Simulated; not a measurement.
# Ca2Sc: what a guessed cell relaxes into, part 2 of 2

The task: take a trial cell of Ca2Sc to zero force and stress.

DFT PBE, scalar-relativistic, plane waves, PAW. The steps go on from the part before.

### 4 Another rough relaxation

The end of the coarse run is made exact in the group found at a tolerance of 0.06 Å and reduced to its primitive cell.

input.yaml

```yaml
crystal:
  lattice:
    - [5.8643189689, 0.0, 0.0]
    - [-2.9321594844, 5.0786492029, 0.0]
    - [0.0, 0.0, 3.4825622784]
  atoms:
    - { symbol: Ca, position: [0.3333333333, 0.6666666667, 0.5] }
    - { symbol: Ca, position: [0.6666666667, 0.3333333333, 0.5] }
    - { symbol: Sc, position: [0.0, 0.0, 0.0] }
basis:
  ecutwfc: 420
kpoints:
  mp_grid: { grid: [3, 3, 6] }
hamiltonian:
  xc: pbe
scf:
  occupations: { method: gaussian, width: 0.1 }
  lower_state_search: "off"
output:
  forces: true
  stress: true
  eigenvalues: true
relax:
  adjacent_minimum: "off"
  f_tol: 0.04
  max_steps: 70
  cell: { stress_tol: 0.4 }
```

The run is started by

```sh
dft run input.yaml --threads 1 --pin off --max-ram 2048MiB --backend cpu --events-out ev --progress --plain --runs-dir out
```

Output (excerpt; [...] marks lines left out):

```text
[...]
relax step   4: F+E_penalty+E_count = -5768.66691395 eV  Δ(F+E_penalty+E_count) = +1.177e-4 eV  max|allowed force component| = 3.778e-17 eV/Å  Δτ_max = 0.0000 Å  P = +0.321 GPa  Ω = 101.795 Å³  stress off target by 3.22e-1 GPa  SCF on the basis re-selected at this cell (its energy is not [...]
SCF converged after 6 iterations
Free energy (F): -5768.666914 eV
[...]
E sigma→0 (E₀):  -5768.633436 eV
Entropy (-TS):   -0.066956 eV (-22.319 meV/atom)
Fermi energy:    6.409601 eV
[...]
--- Forces (eV/Å), atoms counted from 1 ---
  atom   1  Ca     0.00000000     0.00000000     0.00000000
  atom   2  Ca    -0.00000000    -0.00000000    -0.00000000
  atom   3  Sc     0.00000000     0.00000000     0.00000000
[...]
--- Stress (GPa, compression-positive) ---
        0.319998      -0.000000      -0.000000
        0.000000       0.319998       0.000000
[...]
--- Band table (eV; the first three rows and the last of 12) ---
  k-point 0: bands = ["-43.7562", "-35.0677", "-35.0281", "-22.3656", "-22.3656", "-22.2563", "-16.1529", "-16.1529", "-15.9655", "-15.9655", "-15.9563", "-15.9199", "2.0303", "5.9903", "6.3756", "6.3756", "6.5073", "6.5073", "7.4251", "8.0950"]
[...]
--- Relaxed structure (3 steps of the walk, 3 accepted, 1 SCFs on fresh bases) ---
  F+E_penalty+E_count = -5768.66691395 eV   max|allowed force component| = 3.778e-17 eV/Å   (the final SCF, on the basis selected at the relaxed cell)
  cell:  # Å, volume = 101.7949 Å³
    - [5.905163248194153, -2.906859131493431e-11, -2.72690746046052e-18]
    - [-2.9525816240719025, 5.114021386444904, 1.3634537302186352e-18]
    - [-1.6193909487032875e-18, 2.617133730382801e-34, 3.3707895875112586]
  atoms:
    - { symbol: Ca, position: [0.33333333333333326, 0.6666666666666665, 0.5] }
    - { symbol: Ca, position: [0.6666666666666666, 0.33333333333333326, 0.5] }
    - { symbol: Sc, position: [1.7474138248704393e-35, 2.1067828028858474e-36, -2.3182538441796384e-69] }
```

Wall time 7.5 s (1 thread of Arm Neoverse V1, shared host); peak memory 0.34 GiB.

### 5 Full relaxation

The end of the coarse run is made exact in the group found at a tolerance of 0.06 Å and reduced to its primitive cell.

input.yaml

```yaml
crystal:
  lattice:
    - [5.9051632482, 0.0, 0.0]
    - [-2.9525816241, 5.1140213864, 0.0]
    - [0.0, 0.0, 3.3707895875]
  atoms:
    - { symbol: Ca, position: [0.3333333333, 0.6666666667, 0.5] }
    - { symbol: Ca, position: [0.6666666667, 0.3333333333, 0.5] }
    - { symbol: Sc, position: [0.0, 0.0, 0.0] }
basis:
  ecutwfc: 420
kpoints:
  mp_grid: { grid: [9, 9, 14] }
hamiltonian:
  xc: pbe
scf:
  occupations: { method: gaussian, width: 0.1 }
output:
  forces: true
  stress: true
  eigenvalues: true
relax:
  adjacent_minimum: "off"
  f_tol: 0.01
  max_steps: 80
  cell: { stress_tol: 0.05 }
```

The run is started by

```sh
dft run input.yaml --threads 1 --pin off --max-ram 2048MiB --backend cpu --events-out ev --progress --plain --runs-dir out
```

Output (excerpt; [...] marks lines left out):

```text
Warning: RAYON_NUM_THREADS=1 ignored (pool sized by the plan → 1); use --threads N
[...]
Pseudopotentials: kind: paw
Pseudopotential: Ca, paw, valence charge 10, recommended cutoff 420 eV (normal), Ca.paw
Pseudopotential: Sc, paw, valence charge 11, recommended cutoff 420 eV (normal), Sc.paw
Functional definition: PBE
[...]
Crystal: 3 atoms, lattice volume = 101.795 Å³
Basis set: ecut = 420 eV, 2003 PW (Γ), exchange–correlation on 80×80×48 points (8 copies of the dense FFT grid, shifted against one another)
Bands: 20, of which v1, the nominal top of the filled ones, is band 16 counted from 1 (15 counted from 0)
Symmetry: 24 space group operations
Space group: P6/mmm (ITA 191), of the structure as read, at distance tolerance 4.7e-5 Å
k-points: 96 of 1134
[...]
SCF iter   1: F=—  HF=-5768.708316 eV  |F-HF|=—  |Δ(HF+E_count)|=         —  Δρ=4.32e-3  dr2=3.03e-2  ethr=1.77e-3  ⟨swp⟩=6.1  Hψ=10273  notcnv=0
[...]
       -0.028940       0.000000       0.000000
        0.000000      -0.028940       0.000000
        0.000000       0.000000       0.038040
  P = ⅓ Tr σ = -0.0066 GPa (-0.066 kbar)
--- Band table (eV; the first three rows and the last of 96) ---
  k-point 0: bands = ["-43.9246", "-35.1863", "-35.1462", "-22.5276", "-22.5276", "-22.4390", "-16.2757", "-16.2757", "-16.0868", "-16.0868", "-16.0823", "-16.0448", "1.9455", "5.9019", "6.2828", "6.2828", "6.4323", "6.4323", "7.3832", "8.0352"]
[...]
--- Relaxed structure (3 steps of the walk, 3 accepted, 1 SCFs on fresh bases) ---
  F+E_penalty+E_count = -5768.71361478 eV   max|allowed force component| = 1.850e-17 eV/Å   (the final SCF, on the basis selected at the relaxed cell)
  cell:  # Å, volume = 103.0684 Å³
    - [5.896862733747248, 0.0, 0.0]
    - [-2.948431366873624, 5.10683293005487, 0.0]
    - [0.0, 0.0, 3.422573355452636]
  atoms:
    - { symbol: Ca, position: [0.33333333333333326, 0.6666666666666665, 0.5] }
    - { symbol: Ca, position: [0.6666666666666665, 0.33333333333333326, 0.5] }
    - { symbol: Sc, position: [2.8472164802075977e-35, -1.3076317531845232e-37, 0.0] }
```

It took 47 s on 1 thread of Arm Neoverse V1, shared host; peak memory 0.46 GiB.

Step by step:

| step | energy from step 1 (eV/cell) | largest force component (eV/Å) | pressure (GPa) | volume (Å³) |
| --- | --- | --- | --- | --- |
| 1 | 0.0000 | 0.0000 | 0.29 | 101.79 |
| 2 | -0.0029 | 0.0000 | 0.10 | 102.60 |
| 3 | -0.0037 | 0.0000 | -0.01 | 103.07 |
| 4 | -0.0038 | 0.0000 | -0.01 | 103.07 |

Step 1 is the start. Step 4 repeats the geometry before it on a plane-wave basis chosen anew for that cell, so its energy need not be comparable with the rows above.

|  | before | after | change |
| --- | --- | --- | --- |
| a (Å) | 5.905 | 5.897 | -0.1 % |
| b (Å) | 5.905 | 5.897 | -0.1 % |
| c (Å) | 3.371 | 3.423 | +1.5 % |
| volume (Å³/atom) | 33.93 | 34.36 | +1.3 % |
| shortest distance (Å) | 3.371 | 3.405 | +1.0 % |
| space group (0.01 Å) | P6/mmm | P6/mmm | same |

The run keeps the 24 symmetry operations of the start, so it could not have lowered the symmetry.

### 6 Results

This closing draws on all 2 parts. Changes of volume or cell count from the first structure of part 1.

| quantity | value |
| --- | --- |
| symmetry at the end (tolerance 0.05 Å) | space group P6/mmm (No. 191) |
| conventional cell | a = 5.897 Å, b = 5.897 Å, c = 3.423 Å, α = 90.00°, β = 90.00°, γ = 120.00° |
| volume | 34.36 Å³/atom |
| energy over the elements | +0.28 eV/atom |
| gap on the mesh | none (metal) |

In words: The space group P6/mmm (No. 191) is kept, and the volume per atom grows by 77.6 % from the first guess. With a positive formation energy it can't be a ground state. No finished test with a distortion of lower symmetry is shown, so the end may be a saddle point.
